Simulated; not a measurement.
Working through a single point in a Gaussian basis of C₃H₈SSi, SMILES C=C(C)S[SiH3]

Program: an electronic-structure code, Python API.

The cells in order, each with its output:

In [1]:
```python
from pathlib import Path

import dft as az
import numpy as np
```

In [2]:
```python
geometry_ang = [
    ("C", (0.7317, 0.4175, 1.77)),
    ("C", (0.5831, -0.2041, 0.5959)),
    ("C", (0.0637, -1.6187, 0.5107)),
    ("S", (1.1994, 0.5778, -0.8729)),
    ("Si", (-0.6791, 1.1908, -1.8714)),
    ("H", (0.3854, 0.0206, 2.6949)),
    ("H", (1.0967, 1.4782, 1.816)),
    ("H", (-0.0854, -2.0076, 1.512)),
    ("H", (-0.8179, -1.6713, -0.0251)),
    ("H", (0.8551, -2.267, 0.0921)),
    ("H", (-1.4129, 2.1621, -0.9634)),
    ("H", (-0.3145, 1.8519, -3.1276)),
    ("H", (-1.5849, 0.0351, -2.1165)),
]
molecule = az.Crystal.molecule()
for symbol, xyz in geometry_ang:
    molecule = molecule.atom(symbol, xyz)
```

In [3]:
```python
calculation = (
    molecule.calculation()
    .basis(gaussian="cc-pVDZ")
    .functional("b3lyp")
    .forces()
    .orbitals()
)
result = calculation.run(threads=1, runs_dir="c3h8ssi_runs")
data = result.report
```

In [4]:
```python
data["positions_ang"]
```
Out [4]:
```text
[[0.7317, 0.4175, 1.77], [0.5831, -0.2041, 0.5959], [0.0637, -1.6187, 0.5107],
 [1.1994, 0.5778, -0.8729], [-0.6791, 1.1908, -1.8714], [0.3854, 0.0206, 2.6949],
 [1.0967, 1.4782, 1.816], [-0.0854, -2.0076, 1.512], [-0.8179, -1.6713, -0.0251],
 [0.8551, -2.267, 0.0921], [-1.4129, 2.1621, -0.9634], [-0.3145, 1.8519, -3.1276],
 [-1.5849, 0.0351, -2.1165]]
```

In [5]:
```python
print("reference energy %16.6f eV" % data["reference_energy_ev"])
print("total energy     %16.6f eV" % data["free_energy_ev"])
print("occupied orbitals outside the frozen core (up, down):", data["n_occupied"], " frozen:", data["n_frozen"], " virtual:", data["n_virtual"])
```
```text
reference energy    -21955.269266 eV
total energy        -21955.269266 eV
occupied orbitals outside the frozen core (up, down): [28, 28]  frozen: 0  virtual: [90, 90]
```

In [6]:
```python
field = data["mean_field"]
print("<S^2> =", round(abs(field["state"]["spin_squared"]), 4), " all-electron relativity setting:", field["relativity"])
print("passes:", field["passes"])
if "symmetry" in field:
    print("occupied orbitals by irrep:", field["symmetry"]["occupied"])
```
```text
<S^2> = 0.0  all-electron relativity setting: none
passes: {'evaluations': 16, 'products': 12}
occupied orbitals by irrep: [{'A': 28}, {'A': 28}]
```

In [7]:
```python
symbols = [site.symbol for site in molecule.cartesian_sites]
forces = np.array(data["forces_ev_ang"])
print("largest force", round(float(np.linalg.norm(forces, axis=1).max()), 4), "eV/A, rms", round(float(np.sqrt((forces ** 2).mean())), 4))
```
```text
largest force 3.0172 eV/A, rms 0.8497
```

In [8]:
```python
charges = data["charge_distribution"]
dipole = np.array(charges["dipole_moment_e_ang"]) * 4.803205
print("dipole (D): {:.3f} {:.3f} {:.3f}, length {:.3f}".format(*dipole, np.linalg.norm(dipole)))
print("atom  Mulliken   Lowdin")
for symbol, m, l in zip(symbols, charges["mulliken_charges_e"], charges["lowdin_charges_e"]):
    print(f"{symbol:4s} {m:9.3f} {l:8.3f}")
```
```text
dipole (D): -1.159 -0.539 0.403, length 1.340
atom  Mulliken   Lowdin
C        0.084   -0.017
C       -0.300   -0.288
C        0.109    0.038
S       -0.148    0.292
Si       0.307    0.131
H        0.007   -0.003
H        0.026    0.017
H        0.011    0.011
H        0.024   -0.009
H        0.041    0.023
H       -0.052   -0.065
H       -0.050   -0.059
H       -0.059   -0.069
```

In [9]:
```python
lines = Path(data["orbitals_path"]).read_text().splitlines()
field_of = lambda key: [line.split("=")[1].strip() for line in lines if line.startswith(key)]
orbitals = [(27.211386 * float(e), s, float(n)) for e, s, n in zip(field_of("Ene="), field_of("Spin="), field_of("Occup="))]
homo = max(e for e, _, n in orbitals if n > 0.5)
lumo = min(e for e, _, n in orbitals if n < 0.5)
print(f"HOMO {homo:.3f} eV, LUMO {lumo:.3f} eV, gap {lumo - homo:.3f} eV")
```
```text
HOMO -6.532 eV, LUMO -0.399 eV, gap 6.133 eV
```

Reading the output:
- Total energies depend on the basis set; only differences at equal settings carry meaning.
- The geometry is a force-field or estimated start, not a minimum of this method, and the basis set is short of its limit.
- The Löwdin charges here are taken after orthogonalising the functions within each atom; they differ from plain Löwdin charges, and their signs can be unphysical.
- b3lyp holds the VWN-RPA fit, as in Gaussian; the form of ORCA and Turbomole is b3lyp5.
- Levels such as HOMO and LUMO are orbital energies: with these approximate functionals they aren't the ionisation energy and electron affinity, and their gap isn't the fundamental gap.
- The whole script took 6.6 s on 1 thread of Arm Neoverse V2, on a shared host, peak memory 0.32 GiB.

(Lines on the test bed's own set-up are left out of the output.)
